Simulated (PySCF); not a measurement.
# CH9NOSi2: core binding energies at several levels of theory, part 4 of 4

PySCF 2.14.0. Atoms count from 0. The steps go on from the part before.

### 9 Core holes by ΔSCF: SCAN, X2C

What the job is given:

```
{"job": {"kind": "xps", "basis": "def2-TZVP"}, "charge": 0, "multiplicity": 1}
C     -1.949719    -0.783227    -0.155289
Si    -0.556618    -0.007132     0.837140
N     -0.474988     1.706095     0.559544
Si     1.573990    -0.662496     0.116351
O      2.516261     0.668543     0.534615
H     -2.924406    -0.383843     0.168647
H     -1.831970    -0.569843    -1.228289
H     -1.975232    -1.874838    -0.011434
H     -0.754512    -0.419298     2.273600
H     -1.214433     2.322367     0.879643
H      0.437677     2.131063     0.698966
H      1.622326    -0.895802    -1.367728
H      2.092773    -1.919239     0.752518
H      3.422054     0.675631     0.211649
```

Level: delta-SCF UKS SCAN, def2-TZVP on the ionised atom, pcseg-1 elsewhere, spin-free X2C.

What it wrote:

```text
ground state, core basis on atom 0 (C), 140 functions
  cycle   1  E = -753.46439843  |g| = 8.70e-01
  cycle   2  E = -753.08441014  |g| = 1.58e+00
  cycle   3  E = -753.61499338  |g| = 1.76e-01
  cycle   4  E = -753.62158578  |g| = 6.81e-02
  cycle   5  E = -753.62266544  |g| = 1.42e-02
  cycle   6  E = -753.62272415  |g| = 6.53e-03
  cycle   7  E = -753.62273488  |g| = 2.00e-03
  cycle   8  E = -753.62273152  |g| = 4.57e-04
  E(ground) = -753.69535721 Eh
hole in C 1s of atom 0
  cycle   1  E = -742.39836182  |g| = 1.47e+00
  cycle   2  E = -741.88095648  |g| = 1.56e+00
  cycle   3  E = -742.88763203  |g| = 3.69e-01
  cycle   4  E = -742.93789003  |g| = 1.64e-01
  cycle   5  E = -742.94963610  |g| = 4.53e-02
  cycle   6  E = -742.95055866  |g| = 1.01e-02
  cycle   7  E = -742.95060670  |g| = 4.80e-03
  cycle   8  E = -742.95061526  |g| = 2.29e-03
  cycle   9  E = -742.95061791  |g| = 5.58e-04
  cycle  10  E = -742.95061908  |g| = 2.18e-04
  E(ion) = -743.02183042 Eh   <S^2> = 0.7655   hole on atom = 1.000   binding energy = 290.441 eV
ground state, core basis on atom 1 (Si), 142 functions
  cycle   1  E = -753.65372722  |g| = 4.46e-02
  cycle   2  E = -753.65367859  |g| = 3.82e-02
  cycle   3  E = -753.65396854  |g| = 7.90e-03
  cycle   4  E = -753.65398661  |g| = 1.64e-03
  cycle   5  E = -753.65398672  |g| = 8.02e-04
  cycle   6  E = -753.65398760  |g| = 2.68e-04
  E(ground) = -753.68525822 Eh
hole in Si 1s of atom 1
  cycle   1  E = -684.71917931  |g| = 2.95e+00
  cycle   2  E = -684.75249328  |g| = 1.74e+00
  cycle   3  E = -685.36723623  |g| = 6.65e-01
  cycle   4  E = -685.64413462  |g| = 1.97e-01
  cycle   5  E = -685.65635749  |g| = 1.20e-01
  cycle   6  E = -685.66377111  |g| = 1.17e-02
  cycle   7  E = -685.66380502  |g| = 8.34e-03
  cycle   8  E = -685.66384279  |g| = 1.91e-03
  cycle   9  E = -685.66384360  |g| = 1.14e-03
  cycle  10  E = -685.66384558  |g| = 3.05e-04
  E(ion) = -685.70346869 Eh   <S^2> = 0.7520   hole on atom = 1.000   binding energy = 1849.879 eV
hole in Si 2p of atom 1
  cycle   1  E = -749.39471628  |g| = 1.19e+00
  cycle   2  E = -749.20855685  |g| = 1.08e+00
  cycle   3  E = -749.66418055  |g| = 3.01e-01
  cycle   4  E = -749.71431906  |g| = 1.10e-01
  cycle   5  E = -749.71874289  |g| = 5.09e-02
  cycle   6  E = -749.72012291  |g| = 7.67e-03
  cycle   7  E = -749.72015189  |g| = 2.93e-03
  cycle   8  E = -749.72015602  |g| = 1.03e-03
  cycle   9  E = -749.72015578  |g| = 4.95e-04
  E(ion) = -749.76446705 Eh   <S^2> = 0.7518   hole on atom = 1.003   binding energy = 106.690 eV
  2p3/2 = 106.466 eV   2p1/2 = 107.077 eV
ground state, core basis on atom 2 (N), 140 functions
  cycle   1  E = -753.63598512  |g| = 2.28e-02
  cycle   2  E = -753.63598079  |g| = 2.08e-02
  cycle   3  E = -753.63608792  |g| = 6.64e-03
  cycle   4  E = -753.63609704  |g| = 2.51e-03
  cycle   5  E = -753.63610042  |g| = 3.25e-04
  E(ground) = -753.70687789 Eh
hole in N 1s of atom 2
  cycle   1  E = -738.07880200  |g| = 1.80e+00
  cycle   2  E = -737.56846264  |g| = 1.80e+00
  cycle   3  E = -738.69525423  |g| = 4.13e-01
  cycle   4  E = -738.75654071  |g| = 9.60e-02
  cycle   5  E = -738.76058386  |g| = 4.50e-02
  cycle   6  E = -738.76144862  |g| = 1.28e-02
  cycle   7  E = -738.76151616  |g| = 4.49e-03
  cycle   8  E = -738.76152591  |g| = 1.72e-03
  cycle   9  E = -738.76152788  |g| = 4.00e-04
  E(ion) = -738.83126794 Eh   <S^2> = 0.7632   hole on atom = 1.000   binding energy = 404.786 eV
ground state, core basis on atom 3 (Si), 142 functions
  cycle   1  E = -753.65379227  |g| = 4.93e-02
  cycle   2  E = -753.65381287  |g| = 3.95e-02
  cycle   3  E = -753.65401288  |g| = 1.45e-02
  cycle   4  E = -753.65405673  |g| = 2.66e-03
  cycle   5  E = -753.65405748  |g| = 7.46e-04
  cycle   6  E = -753.65405705  |g| = 2.73e-04
  E(ground) = -753.68547392 Eh
hole in Si 1s of atom 3
  cycle   1  E = -684.70332161  |g| = 2.95e+00
  cycle   2  E = -683.21020731  |g| = 2.12e+00
  cycle   3  E = -684.35250643  |g| = 1.43e+00
  cycle   4  E = -685.58997517  |g| = 2.59e-01
  cycle   5  E = -685.62079410  |g| = 2.13e-01
  cycle   6  E = -685.64087000  |g| = 6.05e-02
  cycle   7  E = -685.64202482  |g| = 2.97e-02
  cycle   8  E = -685.64237725  |g| = 6.95e-03
  cycle   9  E = -685.64240100  |g| = 2.11e-03
  cycle  10  E = -685.64240318  |g| = 4.96e-04
  E(ion) = -685.68126887 Eh   <S^2> = 0.7519   hole on atom = 1.000   binding energy = 1850.489 eV
hole in Si 2p of atom 3
  cycle   1  E = -749.37867652  |g| = 1.18e+00
  cycle   2  E = -747.77579839  |g| = 1.57e+00
  cycle   3  E = -749.30948498  |g| = 8.37e-01
  cycle   4  E = -749.66680192  |g| = 1.88e-01
  cycle   5  E = -749.69067068  |g| = 1.20e-01
  cycle   6  E = -749.69708950  |g| = 3.77e-02
  cycle   7  E = -749.69762057  |g| = 1.66e-02
  cycle   8  E = -749.69771929  |g| = 4.81e-03
  cycle   9  E = -749.69773133  |g| = 1.45e-03
  cycle  10  E = -749.69773140  |g| = 3.27e-04
  E(ion) = -749.74105906 Eh   <S^2> = 0.7512   hole on atom = 1.003   binding energy = 107.333 eV
  2p3/2 = 107.084 eV   2p1/2 = 107.697 eV
ground state, core basis on atom 4 (O), 140 functions
  cycle   1  E = -753.65162915  |g| = 4.91e-02
  cycle   2  E = -753.65063108  |g| = 8.85e-02
  cycle   3  E = -753.65205342  |g| = 6.94e-03
  cycle   4  E = -753.65206282  |g| = 1.88e-03
  cycle   5  E = -753.65206824  |g| = 3.43e-04
  E(ground) = -753.72194332 Eh
hole in O 1s of atom 4
  cycle   1  E = -733.05145730  |g| = 2.13e+00
  cycle   2  E = -730.96711803  |g| = 2.30e+00
  cycle   3  E = -733.39023861  |g| = 9.48e-01
  cycle   4  E = -733.77985527  |g| = 3.63e-01
  cycle   5  E = -733.82751763  |g| = 1.63e-01
  cycle   6  E = -733.83950908  |g| = 4.44e-02
  cycle   7  E = -733.84062253  |g| = 1.14e-02
  cycle   8  E = -733.84068849  |g| = 3.88e-03
  cycle   9  E = -733.84069803  |g| = 9.46e-04
  cycle  10  E = -733.84069934  |g| = 2.83e-04
  E(ion) = -733.91188458 Eh   <S^2> = 0.7611   hole on atom = 1.000   binding energy = 539.059 eV
```

Wall time 45 s (1 thread of Arm Neoverse V1, shared host); peak memory 0.55 GiB.

Binding energies by hole, beside the orbital energy of the ground state; the difference holds orbital relaxation and, for a density functional, its self-interaction error:

```csv
hole,stands for,environment,ΔSCF (eV; 2p as the shell's mean),−ε (eV),⟨S²⟩
C1s on C0,C0,methyl carbon bonded to Si,290.44,273.0,0.765
Si1s on Si1,Si1,"silicon bonded to C, N, Si, H",1849.88,1794.0,0.752
Si2p on Si1,Si1,"silicon bonded to C, N, Si, H",106.67,96.0,0.752
N1s on N2,N2,"nitrogen bonded to Si, 2 H",404.79,385.2,0.763
Si1s on Si3,Si3,"silicon bonded to O, Si, 2 H",1850.49,1794.5,0.752
Si2p on Si3,Si3,"silicon bonded to O, Si, 2 H",107.29,96.4,0.751
O1s on O4,O4,"oxygen bonded to Si, H",539.06,516.5,0.761
```

With the spin-orbit splitting: Si1 2p3/2 106.47, 2p1/2 107.08 eV; Si3 2p3/2 107.08, 2p1/2 107.70 eV. The table gives each 2p level as the mean over the whole 2p shell (two parts 2p3/2, one part 2p1/2), which differs a little from the single hole in the log.

### 10 Core-electron binding energies: SCAN, non-relativistic

Settings changed since step 9:

```diff
@@ -1,2 +1,2 @@
-{"job": {"kind": "xps", "basis": "def2-TZVP"}, "charge": 0, "multiplicity": 1}
+{"job": {"kind": "xps", "x2c": false}, "charge": 0, "multiplicity": 1}
 C     -1.949719    -0.783227    -0.155289
```

With the program's defaults for keys left out, this is: delta-SCF UKS SCAN, pcX-2 on the ionised atom, pcseg-1 elsewhere, non-relativistic.

What it wrote:

```text
ground state, core basis on atom 0 (C), 154 functions
  cycle   1  E = -752.27234618  |g| = 8.68e-01
  cycle   2  E = -751.89943828  |g| = 1.57e+00
  cycle   3  E = -752.42190640  |g| = 1.75e-01
  cycle   4  E = -752.42825662  |g| = 7.12e-02
  cycle   5  E = -752.42941314  |g| = 1.38e-02
  cycle   6  E = -752.42946595  |g| = 6.61e-03
  cycle   7  E = -752.42947964  |g| = 2.08e-03
  cycle   8  E = -752.42947754  |g| = 4.36e-04
  E(ground) = -752.50194140 Eh
hole in C 1s of atom 0
  cycle   1  E = -741.20799776  |g| = 1.50e+00
  cycle   2  E = -740.64378352  |g| = 1.73e+00
  cycle   3  E = -741.73378435  |g| = 3.19e-01
  cycle   4  E = -741.76399020  |g| = 1.64e-01
  cycle   5  E = -741.77533573  |g| = 5.28e-02
  cycle   6  E = -741.77649114  |g| = 1.01e-02
  cycle   7  E = -741.77652465  |g| = 7.36e-03
  cycle   8  E = -741.77654440  |g| = 2.74e-03
  cycle   9  E = -741.77654885  |g| = 6.92e-04
  cycle  10  E = -741.77654948  |g| = 2.54e-04
  E(ion) = -741.84785449 Eh   <S^2> = 0.7670   hole on atom = 1.000   binding energy = 289.912 eV
ground state, core basis on atom 1 (Si), 165 functions
  cycle   1  E = -752.47039739  |g| = 2.90e-02
  cycle   2  E = -752.47037616  |g| = 2.27e-02
  cycle   3  E = -752.47049455  |g| = 7.80e-03
  cycle   4  E = -752.47050862  |g| = 2.21e-03
  cycle   5  E = -752.47051133  |g| = 5.16e-04
  cycle   6  E = -752.47051130  |g| = 1.47e-04
  E(ground) = -752.50250780 Eh
hole in Si 1s of atom 1
  cycle   1  E = -683.72274154  |g| = 4.32e+00
  cycle   2  E = -683.78808002  |g| = 2.15e+00
  cycle   3  E = -684.39111342  |g| = 7.99e-01
  cycle   4  E = -684.73343334  |g| = 3.08e-01
  cycle   5  E = -684.77207765  |g| = 1.41e-01
  cycle   6  E = -684.78153857  |g| = 3.16e-02
  cycle   7  E = -684.78192368  |g| = 1.21e-02
  cycle   8  E = -684.78199017  |g| = 5.36e-03
  cycle   9  E = -684.78200461  |g| = 1.61e-03
  cycle  10  E = -684.78200583  |g| = 4.10e-04
  E(ion) = -684.82123134 Eh   <S^2> = 0.7523   hole on atom = 1.000   binding energy = 1841.701 eV
hole in Si 2p of atom 1
  cycle   1  E = -748.21438102  |g| = 1.23e+00
  cycle   2  E = -748.03516774  |g| = 1.15e+00
  cycle   3  E = -748.49781964  |g| = 2.84e-01
  cycle   4  E = -748.53846630  |g| = 1.19e-01
  cycle   5  E = -748.54344799  |g| = 5.64e-02
  cycle   6  E = -748.54509129  |g| = 8.46e-03
  cycle   7  E = -748.54511164  |g| = 6.02e-03
  cycle   8  E = -748.54513217  |g| = 1.07e-03
  cycle   9  E = -748.54513076  |g| = 5.92e-04
  cycle  10  E = -748.54513088  |g| = 1.51e-04
  E(ion) = -748.58858600 Eh   <S^2> = 0.7521   hole on atom = 1.002   binding energy = 106.503 eV
  2p3/2 = 106.277 eV   2p1/2 = 106.894 eV
ground state, core basis on atom 2 (N), 154 functions
  cycle   1  E = -752.44353518  |g| = 4.90e-02
  cycle   2  E = -752.44350299  |g| = 2.52e-02
  cycle   3  E = -752.44356059  |g| = 2.12e-02
  cycle   4  E = -752.44365490  |g| = 4.49e-03
  cycle   5  E = -752.44366134  |g| = 4.21e-04
  E(ground) = -752.51416106 Eh
hole in N 1s of atom 2
  cycle   1  E = -736.89273005  |g| = 1.86e+00
  cycle   2  E = -736.33670082  |g| = 2.01e+00
  cycle   3  E = -737.55375370  |g| = 3.51e-01
  cycle   4  E = -737.59154123  |g| = 9.87e-02
  cycle   5  E = -737.59557015  |g| = 4.80e-02
  cycle   6  E = -737.59651817  |g| = 1.57e-02
  cycle   7  E = -737.59661582  |g| = 5.60e-03
  cycle   8  E = -737.59663097  |g| = 1.84e-03
  cycle   9  E = -737.59663245  |g| = 5.40e-04
  cycle  10  E = -737.59663181  |g| = 1.83e-04
  E(ion) = -737.66616112 Eh   <S^2> = 0.7644   hole on atom = 1.000   binding energy = 404.035 eV
ground state, core basis on atom 3 (Si), 165 functions
  cycle   1  E = -752.47091633  |g| = 3.14e-02
  cycle   2  E = -752.47094912  |g| = 2.06e-02
  cycle   3  E = -752.47101781  |g| = 1.05e-02
  cycle   4  E = -752.47103812  |g| = 4.05e-03
  cycle   5  E = -752.47104240  |g| = 6.74e-04
  cycle   6  E = -752.47103995  |g| = 1.77e-04
  E(ground) = -752.50326371 Eh
hole in Si 1s of atom 3
  cycle   1  E = -683.70832458  |g| = 4.32e+00
  cycle   2  E = -682.21948280  |g| = 2.49e+00
  cycle   3  E = -680.39605261  |g| = 2.22e+00
  cycle   4  E = -684.59833681  |g| = 5.98e-01
  cycle   5  E = -684.62530533  |g| = 5.79e-01
  cycle   6  E = -684.75665825  |g| = 9.74e-02
  cycle   7  E = -684.76119651  |g| = 4.11e-02
  cycle   8  E = -684.76192897  |g| = 1.57e-02
  cycle   9  E = -684.76204315  |g| = 4.06e-03
  cycle  10  E = -684.76205251  |g| = 1.31e-03
  cycle  11  E = -684.76205262  |g| = 2.80e-04
  E(ion) = -684.80058168 Eh   <S^2> = 0.7523   hole on atom = 1.000   binding energy = 1842.284 eV
hole in Si 2p of atom 3
  cycle   1  E = -748.19984738  |g| = 1.23e+00
  cycle   2  E = -746.58614240  |g| = 1.63e+00
  cycle   3  E = -748.13885507  |g| = 8.41e-01
  cycle   4  E = -748.49541864  |g| = 1.85e-01
  cycle   5  E = -748.51707260  |g| = 1.21e-01
  cycle   6  E = -748.52330996  |g| = 4.23e-02
  cycle   7  E = -748.52393815  |g| = 1.75e-02
  cycle   8  E = -748.52405147  |g| = 4.93e-03
  cycle   9  E = -748.52406263  |g| = 1.61e-03
  cycle  10  E = -748.52406530  |g| = 3.86e-04
  E(ion) = -748.56696211 Eh   <S^2> = 0.7514   hole on atom = 1.002   binding energy = 107.112 eV
  2p3/2 = 106.865 eV   2p1/2 = 107.483 eV
ground state, core basis on atom 4 (O), 154 functions
  cycle   1  E = -752.45969497  |g| = 6.02e-02
  cycle   2  E = -752.45924628  |g| = 6.16e-02
  cycle   3  E = -752.45981004  |g| = 2.89e-02
  cycle   4  E = -752.45994317  |g| = 4.08e-03
  cycle   5  E = -752.45995032  |g| = 5.18e-04
  cycle   6  E = -752.45995028  |g| = 1.73e-04
  E(ground) = -752.52970391 Eh
hole in O 1s of atom 4
  cycle   1  E = -731.87272516  |g| = 2.21e+00
  cycle   2  E = -729.73900286  |g| = 2.55e+00
  cycle   3  E = -732.30524015  |g| = 8.75e-01
  cycle   4  E = -732.61304558  |g| = 4.02e-01
  cycle   5  E = -732.67598367  |g| = 1.50e-01
  cycle   6  E = -732.68609983  |g| = 4.43e-02
  cycle   7  E = -732.68722435  |g| = 1.12e-02
  cycle   8  E = -732.68728533  |g| = 4.22e-03
  cycle   9  E = -732.68729590  |g| = 9.43e-04
  cycle  10  E = -732.68729605  |g| = 2.46e-04
  E(ion) = -732.75805753 Eh   <S^2> = 0.7619   hole on atom = 1.000   binding energy = 538.014 eV
```

It took 48 s on 1 thread of Arm Neoverse V1, shared host; peak memory 0.62 GiB.

Binding energies by hole, beside the orbital energy of the ground state; the difference holds orbital relaxation and, for a density functional, its self-interaction error:

```csv
hole,stands for,environment,ΔSCF (eV; 2p as the shell's mean),−ε (eV),⟨S²⟩
C1s on C0,C0,methyl carbon bonded to Si,289.91,273.0,0.767
Si1s on Si1,Si1,"silicon bonded to C, N, Si, H",1841.70,1788.9,0.752
Si2p on Si1,Si1,"silicon bonded to C, N, Si, H",106.48,95.9,0.752
N1s on N2,N2,"nitrogen bonded to Si, 2 H",404.03,385.1,0.764
Si1s on Si3,Si3,"silicon bonded to O, Si, 2 H",1842.28,1789.3,0.752
Si2p on Si3,Si3,"silicon bonded to O, Si, 2 H",107.07,96.3,0.751
O1s on O4,O4,"oxygen bonded to Si, H",538.01,516.3,0.762
```

With the spin-orbit splitting: Si1 2p3/2 106.28, 2p1/2 106.89 eV; Si3 2p3/2 106.86, 2p1/2 107.48 eV. The table gives each 2p level as the mean over the whole 2p shell (two parts 2p3/2, one part 2p1/2), which differs a little from the single hole in the log.

### 11 Outcome

This closing draws on all 4 parts.

| quantity | value |
| --- | --- |
| point group | C1 |
| rotational constants (main isotopes) | 4.66, 1.88, 1.47 GHz |
| Si1s binding energies, SCAN/pcX-2 | Si3 1846.63, Si1 1846.05 eV |
| Si2p binding energies, SCAN/pcX-2 | Si3 107.03, Si1 106.44 eV |
| C1s binding energies, SCAN/pcX-2 | C0 290.02 eV |
| N1s binding energies, SCAN/pcX-2 | N2 404.24 eV |
| O1s binding energies, SCAN/pcX-2 | O4 538.39 eV |
| Si1s binding energies, B3LYP/pcX-2 | Si3 1845.29, Si1 1844.71 eV |
| Si2p binding energies, B3LYP/pcX-2 | Si3 107.00, Si1 106.41 eV |
| C1s binding energies, B3LYP/pcX-2 | C0 290.09 eV |
| N1s binding energies, B3LYP/pcX-2 | N2 404.16 eV |
| O1s binding energies, B3LYP/pcX-2 | O4 538.18 eV |
| Si1s binding energies, PBE0/pcX-2 | Si3 1844.46, Si1 1843.90 eV |
| Si2p binding energies, PBE0/pcX-2 | Si3 106.69, Si1 106.10 eV |
| C1s binding energies, PBE0/pcX-2 | C0 289.56 eV |
| N1s binding energies, PBE0/pcX-2 | N2 403.68 eV |
| O1s binding energies, PBE0/pcX-2 | O4 537.66 eV |
| Si1s binding energies, PBE/pcX-2 | Si3 1843.27, Si1 1842.73 eV |
| Si2p binding energies, PBE/pcX-2 | Si3 106.32, Si1 105.75 eV |
| C1s binding energies, PBE/pcX-2 | C0 289.20 eV |
| N1s binding energies, PBE/pcX-2 | N2 403.35 eV |
| O1s binding energies, PBE/pcX-2 | O4 537.38 eV |
| Si1s binding energies, HF/pcX-2 | Si3 1847.61, Si1 1846.94 eV |
| Si2p binding energies, HF/pcX-2 | Si3 106.54, Si1 105.89 eV |
| C1s binding energies, HF/pcX-2 | C0 289.85 eV |
| N1s binding energies, HF/pcX-2 | N2 403.85 eV |
| O1s binding energies, HF/pcX-2 | O4 537.77 eV |
| Si1s binding energies, SCAN/pcX-1 | Si3 1846.72, Si1 1846.15 eV |
| Si2p binding energies, SCAN/pcX-1 | Si3 107.22, Si1 106.62 eV |
| C1s binding energies, SCAN/pcX-1 | C0 290.02 eV |
| N1s binding energies, SCAN/pcX-1 | N2 404.26 eV |
| O1s binding energies, SCAN/pcX-1 | O4 538.47 eV |
| Si1s binding energies, SCAN/def2-TZVP | Si3 1850.49, Si1 1849.88 eV |
| Si2p binding energies, SCAN/def2-TZVP | Si3 107.29, Si1 106.67 eV |
| C1s binding energies, SCAN/def2-TZVP | C0 290.44 eV |
| N1s binding energies, SCAN/def2-TZVP | N2 404.79 eV |
| O1s binding energies, SCAN/def2-TZVP | O4 539.06 eV |
| Si1s binding energies, SCAN/pcX-2, non-relativistic | Si3 1842.28, Si1 1841.70 eV |
| Si2p binding energies, SCAN/pcX-2, non-relativistic | Si3 107.07, Si1 106.48 eV |
| C1s binding energies, SCAN/pcX-2, non-relativistic | C0 289.91 eV |
| N1s binding energies, SCAN/pcX-2, non-relativistic | N2 404.03 eV |
| O1s binding energies, SCAN/pcX-2, non-relativistic | O4 538.01 eV |

**Reading.** Single values in the summary come from the first sound run of each kind (SCAN/pcX-2), which need not be the best level. The start of the PBE0/def2-SVP relaxation was shaken at random by about 0.01 Å, so part of the energy gained, and of the first lengths quoted, undoes that. Relaxing lowered the energy by 0.332 eV in 12 steps; the close pair that moved most is Si3–O4, from 1.602 to 1.684 Å. At SCAN/pcX-2: Si3 (silicon bonded to O, Si, 2 H) binds its Si1s electron 0.58 eV more tightly than Si1 (silicon bonded to C, N, Si, H). At SCAN/pcX-2: The Si2p levels kept as sound span 0.58 eV, from Si1 (silicon bonded to C, N, Si, H) up to Si3 (silicon bonded to O, Si, 2 H). At PBE/pcX-2: Si3 (silicon bonded to O, Si, 2 H) binds its Si1s electron 0.54 eV more tightly than Si1 (silicon bonded to C, N, Si, H). At HF/pcX-2: Si3 (silicon bonded to O, Si, 2 H) binds its Si1s electron 0.67 eV more tightly than Si1 (silicon bonded to C, N, Si, H). At SCAN/pcX-1: Si3 (silicon bonded to O, Si, 2 H) binds its Si1s electron 0.57 eV more tightly than Si1 (silicon bonded to C, N, Si, H). At SCAN/def2-TZVP: Si3 (silicon bonded to O, Si, 2 H) binds its Si2p electron 0.62 eV more tightly than Si1 (silicon bonded to C, N, Si, H).
